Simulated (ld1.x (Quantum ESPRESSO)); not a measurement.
# Pseudopotential generation for F: TM, PBE

Do these settings give a usable potential? It is generated, then checked for transferability, scattering, ghosts and hardness.

The numbers are computed with ld1.x (Quantum ESPRESSO) 7.5 (PBE, scalar-relativistic, spin-unpolarised reference atom).

### 1 Settings

The settings as typed:

```
element                 : fluorine (F, Z = 9)
type                    : norm-conserving Troullier–Martins (Kleinman–Bylander form)
frozen core             : [He]
valence charge          : 7
reference configuration : 2s2 2p3 (charge +2)
partial waves           : 2p (bound): rc 1.50 bohr; 3d channel at 0.3 Ry: rc 1.30 bohr; 2s (bound): rc 0.65 bohr
local potential         : the s channel
core correction         : a·sin(br)/r model core, default radius (core density twice the valence density)
```

The nodes and maxima of the atom's own shells, from an earlier all-electron run, set the scale for the radii.

All-electron outer shells of the reference configuration (PBE, scalar-relativistic, ld1.x):

```
shell  level (eV)  outermost node (bohr)  outermost maximum (bohr)
   2s      -67.99                   0.24                      0.73
   2p      -49.00                      –                      0.66
   3d       -7.67                      –                      3.09
   4f       -3.48                      –                      7.60
```

### 2 Generation

F.in

```
 &input
   title='F', zed=9., rel=1, dft='PBE', iswitch=3,
   config='[He] 2s2 2p3 3d-2',
   nld=3, rlderiv=1.65, eminld=-7.0, emaxld=5.0, deld=0.02
 /
 &inputp
   pseudotype=2, tm=.true., lloc=0,
   nlcc=.true.,
   file_pseudopw='F.UPF', file_wfcaegen='ae.wfc', file_wfcncgen='nc.wfc', file_beta='beta', file_chi='chi'
 /
3
2P  2  1   3.00   0.00  1.50  1.50  0.0
3D  3  2  -2.00   0.30  1.30  1.30  0.0
2S  1  0   2.00   0.00  0.65  0.65  0.0
 &test
   configts(1)='2s2 2p3'
 /
```

On the command line:

```bash
$ ld1.x < F.in > F.out
```

What the program wrote to F.out (without the banner and most projector matrices):

```text
     Program LD1 v.7.5
     --------------------------- All-electron run ----------------------------

     F
     scalar relativistic calculation

     atomic number is  9.00
     dft =PBE   lsd =0 sic =0 latt =0  beta=0.20 tr2=1.0E-14
     Exchange-correlation= PBE
                           (   1   4   3   4   0   0   0)
     mesh =1105 r(mesh) =  99.76081 a.u. xmin = -7.00 dx = 0.01250
     1 Ry =  13.60569312 eV, c = 137.03599908

     n l     nl                  e(Ry)          e(Ha)          e(eV)
     1 0     1S 1( 2.00)       -52.2029       -26.1015      -710.2567
     2 0     2S 1( 2.00)        -4.9973        -2.4987       -67.9919
     2 1     2P 1( 3.00)        -3.6017        -1.8008       -49.0033

     final scf error:  6.6E-15 reached in  15 iterations

     Etot =    -195.242940 Ry,     -97.621470 Ha,   -2656.415525 eV

     Ekin =     195.202557 Ry,      97.601278 Ha,    2655.866083 eV
     Encl =    -447.458701 Ry,    -223.729351 Ha,   -6087.985775 eV
     Eh   =      75.184471 Ry,      37.592236 Ha,    1022.936845 eV
     Exc  =     -18.171267 Ry,      -9.085633 Ha,    -247.232679 eV

     normalization and overlap integrals

     s(1S/1S) =  1.000000  <r> =   0.1762  <r2> =    0.0419  r(max) =   0.1139
     s(2S/2S) =  1.000000  <r> =   0.9180  <r2> =    1.0055  r(max) =   0.7336
     s(2P/2P) =  1.000000  <r> =   0.8963  <r2> =    1.0103  r(max) =   0.6556

     ------------------------ End of All-electron run ------------------------

     --------------------- Generating NC pseudopotential ---------------------

      Generating local pot.: lloc=0, matching radius rcloc =   0.6500

      Computing core charge for nlcc:

       r > 0.29 : true rho core
       r < 0.29 : rho core = a sin(br)/r    a=  17.11  b=   8.67

      Integrated core pseudo-charge :   0.86

      Wfc   2P  rcut= 1.496  Using Troullier-Martins method

      Wfc   3D  rcut= 1.288  Using Troullier-Martins method

     ------------------- End of pseudopotential generation -------------------

     [... the all-electron block is printed once more ...]


     Computing logarithmic derivative in   1.64303
     Computing logarithmic derivative in   1.64303
     Computing the partial wave expansion
       no projector for channel:   0
     R is outside the sphere for l=    1 j= 0.00
     R is outside the sphere for l=    2 j= 0.00

     ---------------------- Testing the pseudopotential ----------------------

     F
     scalar relativistic calculation

     atomic number is  9.00   valence charge is  7.00
     dft =PBE   lsd =0 sic =0 latt =0  beta=0.20 tr2=1.0E-14
     mesh =1105 r(mesh) =  99.76081 xmin = -7.00 dx = 0.01250

     n l     nl             e AE (Ry)        e PS (Ry)    De AE-PS (Ry)
     1 0     2S   1( 2.00)       -4.99731       -4.99739        0.00008
     2 1     2P   1( 3.00)       -3.60167       -3.60168        0.00000

     eps = 1.4E-15  iter =  8

     Etot =    -195.242940 Ry,     -97.621470 Ha,   -2656.415525 eV
     Etotps =   -45.993135 Ry,     -22.996568 Ha,    -625.768483 eV

     Ekin =      26.674826 Ry,      13.337413 Ha,     362.929491 eV
     Encl =     -78.553124 Ry,     -39.276562 Ha,   -1068.769693 eV
     Ehrt =      24.628630 Ry,      12.314315 Ha,     335.089587 eV
     Ecxc =      -9.332175 Ry,      -4.666088 Ha,    -126.970714 eV
     (Ecc =      -2.404075 Ry,      -1.202037 Ha,     -32.709107 eV)
     Epseu=      -9.411292 Ry,      -4.705646 Ha,    -128.047154 eV

     ---------------------- End of pseudopotential test ----------------------
```

It took 0.85 s on 1 thread of Neoverse-V1, shared host. (Generation and the later configuration tests together.)

All-electron and pseudo partial waves u(r) = r·R(r), from the program's wave files:

| r (bohr) | 2s AE | 2s PS |
| --- | --- | --- |
| 0.075 | -0.4814 | 0.0906 |
| 0.150 | -0.3788 | 0.1902 |
| 0.225 | -0.0779 | 0.3079 |
| 0.300 | 0.2520 | 0.4502 |
| 0.375 | 0.5410 | 0.6145 |
| 0.450 | 0.7663 | 0.7829 |
| 0.525 | 0.9253 | 0.9268 |
| 0.600 | 1.0244 | 1.0244 |
| 0.675 | 1.0737 | 1.0737 |
| 0.750 | 1.0841 | 1.0841 |
| 0.825 | 1.0652 | 1.0652 |
| 0.900 | 1.0255 | 1.0255 |
| 0.975 | 0.9718 | 0.9718 |
| 1.050 | 0.9093 | 0.9093 |
| 1.125 | 0.8422 | 0.8422 |
| 1.200 | 0.7734 | 0.7734 |
| 1.275 | 0.7053 | 0.7053 |
| 1.350 | 0.6394 | 0.6394 |
| 1.425 | 0.5768 | 0.5768 |
| 1.500 | 0.5180 | 0.5180 |
| 1.575 | 0.4635 | 0.4635 |
| 1.650 | 0.4133 | 0.4133 |
| 1.725 | 0.3676 | 0.3676 |
| 1.800 | 0.3261 | 0.3261 |
| 1.875 | 0.2885 | 0.2885 |
| 1.950 | 0.2548 | 0.2548 |

### 3 Testing the new file in other configurations

F.test.in

```
 &input
   title='F', zed=9., rel=1, dft='PBE', iswitch=2,
   config='[He] 2s2 2p3 3d-2'
 /
 &test
   file_pseudo='F.UPF', nconf=8,
   configts(1)='2s2 2p3',
   configts(2)='2s2 2p5',
   configts(3)='2s2 2p4',
   configts(4)='2s2 2p2',
   configts(5)='2s1 2p5',
   configts(6)='2s2 2p5.3',
   configts(7)='2s2 2p1',
   configts(8)='2s1 2p6'
 /
```

On the command line:

```bash
$ ld1.x < F.test.in > F.test.out
```

F.test.out, the pseudopotential blocks:

```text
     ---------------------- Testing the pseudopotential ----------------------

     F
     scalar relativistic calculation

     atomic number is  9.00   valence charge is  7.00
     dft =PBE   lsd =0 sic =0 latt =0  beta=0.20 tr2=1.0E-14
     mesh =1105 r(mesh) =  99.76081 xmin = -7.00 dx = 0.01250

     n l     nl             e AE (Ry)        e PS (Ry)    De AE-PS (Ry)
     1 0     2S   1( 2.00)       -4.99731       -4.99739        0.00008
     2 1     2P   1( 3.00)       -3.60167       -3.60168        0.00000

     eps = 3.4E-15  iter =  9

     Etot =    -195.242940 Ry,     -97.621470 Ha,   -2656.415526 eV
     Etotps =   -45.993135 Ry,     -22.996567 Ha,    -625.768477 eV

     Ekin =      26.674826 Ry,      13.337413 Ha,     362.929495 eV
     Encl =     -78.553123 Ry,     -39.276562 Ha,   -1068.769691 eV
     Ehrt =      24.628630 Ry,      12.314315 Ha,     335.089586 eV
     Ecxc =      -9.332175 Ry,      -4.666088 Ha,    -126.970714 eV
     (Ecc =      -2.404075 Ry,      -1.202037 Ha,     -32.709107 eV)
     Epseu=      -9.411292 Ry,      -4.705646 Ha,    -128.047153 eV

     ---------------------- End of pseudopotential test ----------------------

     ---------------------- Testing the pseudopotential ----------------------

     F
     [...]
     n l     nl             e AE (Ry)        e PS (Ry)    De AE-PS (Ry)
     1 0     2S   1( 2.00)       -2.19758       -2.18262       -0.01496  !
     2 1     2P   1( 5.00)       -0.81670       -0.82145        0.00475

     eps = 2.8E-15  iter = 11

     Etot =    -199.489330 Ry,     -99.744665 Ha,   -2714.190600 eV
     Etotps =   -50.254696 Ry,     -25.127348 Ha,    -683.749968 eV
     dEtot_ae =      -4.246390 Ry
     dEtot_ps =      -4.261561 Ry,   Delta E=       0.015171 Ry

     [...]
     ---------------------- End of pseudopotential test ----------------------

     ---------------------- Testing the pseudopotential ----------------------

     F
     [...]
     n l     nl             e AE (Ry)        e PS (Ry)    De AE-PS (Ry)
     1 0     2S   1( 2.00)       -3.48292       -3.47804       -0.00488
     2 1     2P   1( 4.00)       -2.08065       -2.09063        0.00998  !

     eps = 2.5E-15  iter = 10

     Etot =    -198.064175 Ry,     -99.032088 Ha,   -2694.800384 eV
     Etotps =   -48.821451 Ry,     -24.410726 Ha,    -664.249686 eV
     dEtot_ae =      -2.821235 Ry
     dEtot_ps =      -2.828317 Ry,   Delta E=       0.007082 Ry

     [...]
     ---------------------- End of pseudopotential test ----------------------

     ---------------------- Testing the pseudopotential ----------------------

     F
     [...]
     n l     nl             e AE (Ry)        e PS (Ry)    De AE-PS (Ry)
     1 0     2S   1( 2.00)       -6.70364       -6.69276       -0.01088  !
     2 1     2P   1( 2.00)       -5.34782       -5.30534       -0.04248  !

     eps = 6.7E-15  iter = 11

     Etot =    -190.786158 Ry,     -95.393079 Ha,   -2595.777923 eV
     Etotps =   -41.553922 Ry,     -20.776961 Ha,    -565.369909 eV
     dEtot_ae =       4.456782 Ry
     dEtot_ps =       4.439213 Ry,   Delta E=       0.017569 Ry

     [...]
     ---------------------- End of pseudopotential test ----------------------

     ---------------------- Testing the pseudopotential ----------------------

     F
     [...]
     n l     nl             e AE (Ry)        e PS (Ry)    De AE-PS (Ry)
     1 0     2S   1( 1.00)       -3.49542       -3.49520       -0.00022
     2 1     2P   1( 5.00)       -2.08974       -2.10773        0.01799  !

     eps = 1.8E-16  iter =  9

     Etot =    -196.660171 Ry,     -98.330085 Ha,   -2675.697932 eV
     Etotps =   -47.434008 Ry,     -23.717004 Ha,    -645.372557 eV
     dEtot_ae =      -1.417231 Ry
     dEtot_ps =      -1.440873 Ry,   Delta E=       0.023643 Ry

     [...]
     ---------------------- End of pseudopotential test ----------------------

     ---------------------- Testing the pseudopotential ----------------------

     F
     [...]
     n l     nl             e AE (Ry)        e PS (Ry)    De AE-PS (Ry)
     1 0     2S   1( 2.00)       -1.86725       -1.84960       -0.01765  !
     2 1     2P   1( 5.30)       -0.49676       -0.49916        0.00239

     eps = 4.2E-15  iter =  9

     Etot =    -199.685554 Ry,     -99.842777 Ha,   -2716.860368 eV
     Etotps =   -50.452009 Ry,     -25.226004 Ha,    -686.434548 eV
     dEtot_ae =      -4.442614 Ry
     dEtot_ps =      -4.458874 Ry,   Delta E=       0.016260 Ry

     [...]
     ---------------------- End of pseudopotential test ----------------------

     ---------------------- Testing the pseudopotential ----------------------

     F
     [...]
     n l     nl             e AE (Ry)        e PS (Ry)    De AE-PS (Ry)
     1 0     2S   1( 2.00)       -8.57765       -8.52739       -0.05026  !
     2 1     2P   1( 1.00)       -7.29740       -7.16099       -0.13641  !

     eps = 6.9E-16  iter =  7

     Etot =    -184.479831 Ry,     -92.239915 Ha,   -2509.975963 eV
     Etotps =   -35.331713 Ry,     -17.665857 Ha,    -480.712445 eV
     dEtot_ae =      10.763109 Ry
     dEtot_ps =      10.661422 Ry,   Delta E=       0.101688 Ry

     [...]
     ---------------------- End of pseudopotential test ----------------------

     ---------------------- Testing the pseudopotential ----------------------

     F
     [...]
     n l     nl             e AE (Ry)        e PS (Ry)    De AE-PS (Ry)
     1 0     2S   1( 1.00)       -2.23280       -2.21705       -0.01575  !
     2 1     2P   1( 6.00)       -0.84819       -0.85434        0.00615  !

     eps = 2.2E-16  iter = 12

     Etot =    -198.106554 Ry,     -99.053277 Ha,   -2695.376983 eV
     Etotps =   -48.892726 Ry,     -24.446363 Ha,    -665.219431 eV
     dEtot_ae =      -2.863614 Ry
     dEtot_ps =      -2.899592 Ry,   Delta E=       0.035977 Ry

     [...]
     ---------------------- End of pseudopotential test ----------------------
```

Excitation and ionisation energies from 2s2 2p3, with the error of the potential.

```csv
valence configuration,charge,ΔE all-electron (eV),error AE − PS (meV)
2s2 2p5,0,-57.775,+206
2s2 2p4,+1,-38.385,+96
2s2 2p2,+3,60.638,+239
2s1 2p5,+1,-19.282,+322
2s2 2p5.3,-0.3,-60.445,+221
2s2 2p1,+4,146.440,+1384
2s1 2p6,0,-38.961,+489
```

### 4 Logarithmic derivatives

Taken from the files of the generation run. The phase is arctan(r·u′/u) with u = r·R, unwrapped, with energies in Ry. A pole is an energy at which the radial function vanishes at the test radius. The pseudo phase is shifted by a multiple of π to meet the all-electron one at the reference energy. Levels narrower than the energy grid can be missing from the poles. The last column is the largest difference on the grid between −1 and +1 Ry.

| channel | radius (bohr) | reference (Ry) | poles AE | poles PS | window around the reference with phases within 0.05 rad (Ry) | largest difference near zero (rad) |
| --- | --- | --- | --- | --- | --- | --- |
| s | 1.64 | -5.00 | -4.31 | -4.31 | the whole range | 0.009 |
| p | 1.64 | -3.60 | -2.96 | -2.96 | below 0.6 | 0.062 |
| d | 1.64 | 0.30 | none | none | the whole range | 0.000 |

Phases (rad) along the scan:

| E (Ry) | p AE | p PS | s AE | s PS |
| --- | --- | --- | --- | --- |
| -7.00 | 1.267 | 1.268 | 1.170 | 1.170 |
| -6.48 | 1.240 | 1.241 | 1.075 | 1.075 |
| -5.96 | 1.203 | 1.204 | 0.839 | 0.839 |
| -5.44 | 1.144 | 1.146 | -0.147 | -0.148 |
| -4.92 | 1.035 | 1.038 | -1.274 | -1.274 |
| -4.40 | 0.746 | 0.750 | -1.547 | -1.547 |
| -3.88 | -0.458 | -0.456 | -1.657 | -1.657 |
| -3.36 | -1.377 | -1.376 | -1.722 | -1.722 |
| -2.84 | -1.606 | -1.604 | -1.772 | -1.772 |
| -2.32 | -1.711 | -1.707 | -1.816 | -1.816 |
| -1.80 | -1.782 | -1.776 | -1.860 | -1.861 |
| -1.28 | -1.842 | -1.833 | -1.909 | -1.910 |
| -0.76 | -1.904 | -1.891 | -1.968 | -1.970 |
| -0.24 | -1.976 | -1.955 | -2.042 | -2.045 |
| 0.28 | -2.070 | -2.034 | -2.144 | -2.149 |
| 0.80 | -2.203 | -2.141 | -2.294 | -2.303 |
| 1.32 | -2.410 | -2.297 | -2.526 | -2.542 |
| 1.84 | -2.749 | -2.538 | -2.886 | -2.914 |
| 2.36 | -3.240 | -2.911 | -3.354 | -3.389 |
| 2.88 | -3.724 | -3.382 | -3.773 | -3.802 |
| 3.40 | -4.050 | -3.794 | -4.056 | -4.078 |
| 3.92 | -4.248 | -4.068 | -4.235 | -4.251 |
| 4.44 | -4.373 | -4.242 | -4.353 | -4.365 |
| 4.96 | -4.458 | -4.356 | -4.434 | -4.444 |

### 5 Cutoff and ghost test in a Bessel basis

This step uses the generator's waves and projectors in a separate script. Basis: spherical Bessel functions vanishing at 20 bohr, q² up to the cutoff; potential fixed at the reference.

All-electron valence levels (Ry): 2p -3.6017, 2s -4.9973. The lowest levels of each channel (Ry) by cutoff; the last column sums, over occupied levels, occupation times the distance from the level at 400 Ry. A positive value at high cutoff is not a bound level.

| cutoff (Ry) | p #1 | d #1 | s #1 | f #1 | Σ f·Δε (mRy) |
| --- | --- | --- | --- | --- | --- |
| 8 | -1.8697 | -0.5506 | -4.5415 | -0.2555 | 6107.6 |
| 18 | -2.5998 | -0.5602 | -4.6622 | -0.2556 | 3676.0 |
| 35 | -3.3731 | -0.5630 | -4.7646 | -0.2556 | 1151.1 |
| 55 | -3.5831 | -0.5635 | -4.9115 | -0.2556 | 227.3 |
| 80 | -3.6011 | -0.5636 | -4.9758 | -0.2556 | 44.7 |
| 120 | -3.6015 | -0.5636 | -4.9918 | -0.2556 | 11.6 |
| 160 | -3.6016 | -0.5636 | -4.9925 | -0.2556 | 9.7 |
| 200 | -3.6017 | -0.5636 | -4.9950 | -0.2556 | 4.7 |
| 260 | -3.6017 | -0.5636 | -4.9969 | -0.2556 | 0.7 |
| 350 | -3.6017 | -0.5636 | -4.9973 | -0.2556 | 0.1 |
| 400 | -3.6017 | -0.5636 | -4.9973 | -0.2556 | 0.0 |

The sum stays within 10 mRy from 160 Ry and within 1 mRy from 260 Ry. The sum leaves out empty levels, which can need more. Ghost test: no level below the all-electron spectrum of its channel (p, d, s, f tested).

### 6 What came out

```
                                                quantity                   value
               cutoffs for 10 and 1 mRy, occupied levels       160 Ry and 260 Ry
                                            bound ghosts              none found
                            largest test error (AE − PS)  +1384 meV, for 2s2 2p1
largest phase difference near zero energy, channels read               0.062 rad
```

In words: The worst unpolarised test, 2s2 2p1, is off by 1384 meV on 146.4 eV; by total energies transferability rates as poor. By its cutoff, 160 Ry for the looser tolerance, it is very hard. The slowest occupied level is 2s: taken alone it needs 260 Ry to come within 1 mRy, against 80 Ry for 2p. It is free of bound ghosts as far as tested. Of the channels read, p scatters worst near zero energy, by up to 0.06 rad.
